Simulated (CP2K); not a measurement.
# CH4F2Si (SMILES FC[SiH2]F): a first try and a second

Aim: energy and forces of CH4F2Si at GFN0-xTB.

Program for the calculation: CP2K 2026.2.

2 further runs of the same task are left out: 2 set aside as unsound or not needed.

## (1) The molecule

CH4F2Si has 8 atoms, charge 0, and is taken as a singlet. As SMILES, `FC[SiH2]F`. The coordinates come from a GFN2-xTB relaxation. This is one conformer, not always the lowest.

Bond lengths: F1–C2 1.382 Å, C2–Si3 1.915 Å, Si3–F4 1.607 Å, C2–H5 1.094 Å, C2–H6 1.093 Å, Si3–H7 1.454 Å, Si3–H8 1.450 Å. Some angles: F1–C2–Si3 110.6°, C2–Si3–F4 106.9°, F1–C2–H5 106.2°, F1–C2–H6 106.0°, Si3–C2–H5 112.4°, Si3–C2–H6 112.9°, C2–Si3–H7 109.6°, C2–Si3–H8 111.0°, F4–Si3–H7 105.1°, F4–Si3–H8 106.2°.

## (2) The input as first written

mol.inp reads:

```
&GLOBAL
  PROJECT mol
  RUN_TYPE FREQ
  PRINT_LEVEL MEDIUM
&END GLOBAL

&FORCE_EVAL
  METHOD QUICKSTEP
  &DFT
    &QS
      METHOD XTB
      EPS_DEFAULT 1.0E-10
      &XTB
        GFN_TYPE 0
        CHECK_ATOMIC_CHARGES F
      &END XTB
    &END QS
    &POISSON
      PERIODIC NONE
      POISSON_SOLVER ANALYTIC
    &END POISSON
    &SCF
      SCF_GUESS ATOMIC
      EPS_SCF 1.0E-06
      MAX_SCF 150
      ADDED_MOS 8
      &DIAGONALIZATION
        ALGORITHM STANDARD
      &END DIAGONALIZATION
      &MIXING
        METHOD DIRECT_P_MIXING
        ALPHA 0.4
      &END MIXING
    &END SCF
    &PRINT
      &MOMENTS
        PERIODIC F
        REFERENCE COM
        MAX_MOMENT 1
      &END MOMENTS
      &MO ON
        ENERGIES T
        OCCUPATION_NUMBERS T
        NDIGITS 6
        &EACH
          QS_SCF 0
        &END EACH
        ADD_LAST NUMERIC
      &END MO
      &HIRSHFELD OFF
      &END HIRSHFELD
    &END PRINT
  &END DFT
  &SUBSYS
    &CELL
      ABC 14.2 15.4 14.5
      PERIODIC NONE
    &END CELL
    &COORD
      F      6.651535     9.412475     6.842625
      C      6.922935     8.572115     7.906085
      Si     7.492165     6.854635     7.277885
      F      6.164065     5.987525     7.017875
      H      6.002275     8.516175     8.493915
      H      7.683645     9.078875     8.504865
      H      8.197725     6.155425     8.339815
      H      8.159215     6.965695     5.995135
    &END COORD
  &END SUBSYS
  &PRINT
    &FORCES ON
    &END FORCES
  &END PRINT
&END FORCE_EVAL
```

Launch:

```sh
OMP_NUM_THREADS=1 cp2k.psmp -i mol.inp > mol.out 2>&1
```

The program printed:

```text
*******************************************************************************
 *   ___                                                                       *
 *  /   \                                                                      *
 * [ABORT]                                                                     *
 *  \___/                   invalid value for enumeration:FREQ                 *
 *    |                                                                        *
 *  O/|                                                                        *
 * /| |                                                                        *
 * / \                                     input/input_enumeration_types.F:215 *
 *******************************************************************************

 ===== Routine Calling Stack =====

            4 val_create_parsing
            3 section_vals_parse
            2 section_vals_parse
            1 read_input

Program received signal SIGABRT: Process abort signal.

Backtrace for this error:
#0  0x5a683508f957 in ???
#1  0x5a6855944cac in __pthread_kill_implementation
#2  0x5a68558ebfb7 in raise
#3  0x5a68558d5d37 in abort
#4  0x5a6835762d83 in ???
#5  0x5a6835764297 in ???
#6  0x5a6835764497 in ???
#7  0x5a68358c226f in ???
#8  0x5a68358d183b in ???
#9  0x5a68358d367b in ???
#10  0x5a68358d38f7 in ???
#11  0x5a68351a9807 in ???
#12  0x5a6835a14e8b in ???
#13  0x5a6835a19d0b in ???
#14  0x5a6835130db3 in ???
#15  0x5a683512ef13 in ???
#16  0x5a68558d6573 in __libc_start_call_main
#17  0x5a68558d6657 in __libc_start_main_impl
#18  0x5a683512f06f in ???
#19  0xffffffffffffffff in ???
```

Run time: 0.18 s. Hardware: 1 thread of Arm Neoverse V2, shared host.

## (3) Diagnosis

The input was rejected.

The log says `\___/                   invalid value for enumeration:FREQ`. The fault: unknown run type.

## (4) Try two

qs.inp reads:

```
&GLOBAL
  PROJECT_NAME qs
  RUN_TYPE ENERGY_FORCE
  PRINT_LEVEL HIGH
&END
&FORCE_EVAL
  METHOD Quickstep
  &DFT
    &QS
      METHOD XTB
      EPS_DEFAULT 1.0E-10
      &XTB
        GFN_TYPE 0
        CHECK_ATOMIC_CHARGES F
      &END
    &END
    ! cluster boundary conditions
    &POISSON
      PERIODIC NONE
      POISSON_SOLVER ANALYTIC
    &END
    ! self-consistent field
    &SCF
      SCF_GUESS ATOMIC
      EPS_SCF 1.0E-06
      MAX_SCF 150
      ADDED_MOS 8
      EPS_DIIS 1
      &DIAGONALIZATION
        ALGORITHM STANDARD
      &END
      &MIXING
        METHOD DIRECT_P_MIXING
        ALPHA 0.4
      &END
    &END
    &PRINT
      &MOMENTS
        PERIODIC F
        REFERENCE COM
        MAX_MOMENT 1
      &END
      &MO ON
        ENERGIES T
        OCCUPATION_NUMBERS T
        NDIGITS 6
        &EACH
          QS_SCF 0
        &END
        ADD_LAST NUMERIC
      &END
      &HIRSHFELD OFF
      &END
    &END
  &END
  ! atoms, cell and kinds
  &SUBSYS
    &CELL
      ABC 14.2 15.4 14.5
      PERIODIC NONE
    &END
    &COORD
      F      6.651535     9.412475     6.842625
      C      6.922935     8.572115     7.906085
      Si     7.492165     6.854635     7.277885
      F      6.164065     5.987525     7.017875
      H      6.002275     8.516175     8.493915
      H      7.683645     9.078875     8.504865
      H      8.197725     6.155425     8.339815
      H      8.159215     6.965695     5.995135
    &END
  &END
  ! extra output
  &PRINT
    &FORCES ON
    &END
  &END
&END
```

Launch:

```sh
OMP_NUM_THREADS=1 cp2k.psmp -i qs.inp > qs.out 2>&1
```

The program printed:

```text
CP2K| version string:                                       CP2K version 2026.2
[...]
 GLOBAL| Method name                                                        CP2K
[...]
 GLOBAL| Run type                                                   ENERGY_FORCE
[...]
                             - Atoms:                                          8
[...]
                             - Spherical basis functions:                     29
[...]
 Number of electrons:                                                         26
[...]
 TB_DIPOLE| Moment [Debye]          1.64718769      -0.95595032       1.34440763
 TB_DIPOLE| Derivative [a.u.]       0.00000000       0.00000000       0.00000000
[...]
 ENERGY| Total FORCE_EVAL ( QS ) energy [hartree]            -13.915454483238172
 FORCES| Atomic forces [hartree/bohr]
 FORCES|   Atom     x               y               z               |f|
 FORCES|      1  2.37415935E-03 -7.64568630E-03  8.69794862E-03   1.18214831E-02
 FORCES|      2  9.59899386E-04 -8.34353365E-04 -1.46996752E-02   1.47545926E-02
 FORCES|      3  5.86975010E-03  1.51984996E-02  6.88212618E-03   1.76864925E-02
 FORCES|      4 -1.18529106E-02 -6.95831035E-03 -2.51524279E-03   1.39726884E-02
 FORCES|      5 -1.70079692E-03 -1.83012445E-03  6.94473118E-04   2.59313682E-03
 FORCES|      6  2.55684860E-03 -5.04470942E-05  9.01440690E-04   2.71157058E-03
 FORCES|      7  8.40889333E-04  2.67671937E-03 -4.36379532E-03   5.18793129E-03
 FORCES|      8  9.52160787E-04 -5.56297411E-04  4.40272467E-03   4.53872906E-03
 FORCES| Sum    -4.25007252E-17  1.38777878E-17  2.35055031E-16
 FORCES| Total atomic force                                       2.39269246E-16
 *** WARNING in force_env_methods.F:472 :: To print the stress tensor ***
 *** switch on the virial evaluation with the keyword: STRESS_TENSOR  ***
[...]
```

Run time: 0.28 s. Hardware: 1 thread of Arm Neoverse V2, shared host.

## (5) What came out

Level: GFN0-xTB.

```
                                 quantity         value
                             total energy  -13.91545 Eh
dipole moment (from atomic charges alone)        2.33 D
                              HOMO energy     -11.25 eV
                              LUMO energy      -6.06 eV
                            HOMO–LUMO gap       5.18 eV
                        dispersion energy  -4.27 kJ/mol
                 largest force on an atom    0.909 eV/Å
```

The dipole comes from point charges on the atoms alone, without atomic dipoles, so it is partial. The largest force is 0.91 eV/Å: the shape isn't a stationary point for this species at this level.
